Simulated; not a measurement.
# CH₆AlClSn, SMILES [CH3][AlH][SnH2][Cl]: a ladder of methods at one geometry

Run with the DFT code, driven from Python.

`ch6alclsn_methods.py`
```python
# -*- coding: utf-8 -*-
from pathlib import Path
import warnings

import dft as az
from ase import Atoms
import numpy as np

warnings.simplefilter("ignore", az.DeckWarning)

atoms = Atoms(["C", "Al", "Sn", "Cl", "H", "H", "H", "H", "H", "H"], positions=[
    (-1.7499, 0.5419, -0.6686),
    (-0.5385, -0.843, -0.1077),
    (1.8276, -0.1817, 0.7738),
    (3.0908, 1.0092, -0.8927),
    (-2.7438, 0.1179, -1.044),
    (-2.0053, 1.2773, 0.1742),
    (-1.3181, 1.1708, -1.505),
    (-0.9276, -2.3579, -0.2015),
    (1.6969, 0.8466, 2.248),
    (2.751, -1.6323, 1.2264),
])
geometry = az.Crystal.molecule_from_ase(atoms)

job = geometry.calculation().basis(gaussian="def2-SVP")

print("functional    E (Ha)        dipole (D)   HOMO (eV)  LUMO (eV)")
for name in ["b3lyp", "hse06", "cam_b3lyp", "hf"]:
    rep = job.functional(name).forces().orbitals().run(threads=1, runs_dir="runs").report
    lines = Path(rep["orbitals_path"]).read_text().splitlines()
    field_of = lambda key: [line.split("=")[1].strip() for line in lines if line.startswith(key)]
    orbitals = [(27.211386 * float(e), s, float(n)) for e, s, n in zip(field_of("Ene="), field_of("Spin="), field_of("Occup="))]
    homo = max(e for e, _, n in orbitals if n > 0.5)
    lumo = min(e for e, _, n in orbitals if n < 0.5)
    dipole = 4.803205 * np.linalg.norm(rep["charge_distribution"]["dipole_moment_e_ang"])
    print(f"{name:10s} {rep['free_energy_ev'] / 27.211386246:14.6f} {dipole:9.3f} {homo:11.3f} {lumo:10.3f}")
```

```console
$ python ch6alclsn_methods.py
functional    E (Ha)        dipole (D)   HOMO (eV)  LUMO (eV)
b3lyp         -958.525007     3.181      -7.050     -2.493
hse06         -958.081491     3.242      -6.905     -2.706
cam_b3lyp     -958.378955     3.275      -8.471     -1.345
hf            -955.902044     3.464      -9.797      0.427
```

The settings weren't tested for convergence. The geometry is a force-field or estimated start, not a minimum of this method, and the basis set is short of its limit. A lower total doesn't mark the better method: functionals have no common bound, and MP2 and coupled cluster aren't variational. def2 sets replace the cores of elements past krypton by effective core potentials. b3lyp holds the VWN-RPA fit, as in Gaussian; the form of ORCA and Turbomole is b3lyp5. Levels such as HOMO and LUMO are orbital energies: with these approximate functionals they aren't the ionisation energy and electron affinity, and their gap isn't the fundamental gap. hse06 follows the composition of plane-wave codes, whose totals differ by tens of mHa, up to about 0.1 Ha, from the form usual in Gaussian-basis programs (wpbeh). Run time: 37 s on 1 thread of Arm Neoverse N1, on a shared host, peak memory 0.34 GiB.

(A comment or docstring line of the script was reworded after the run, the code is as it ran; lines on the test bed's own set-up are left out of the output.)
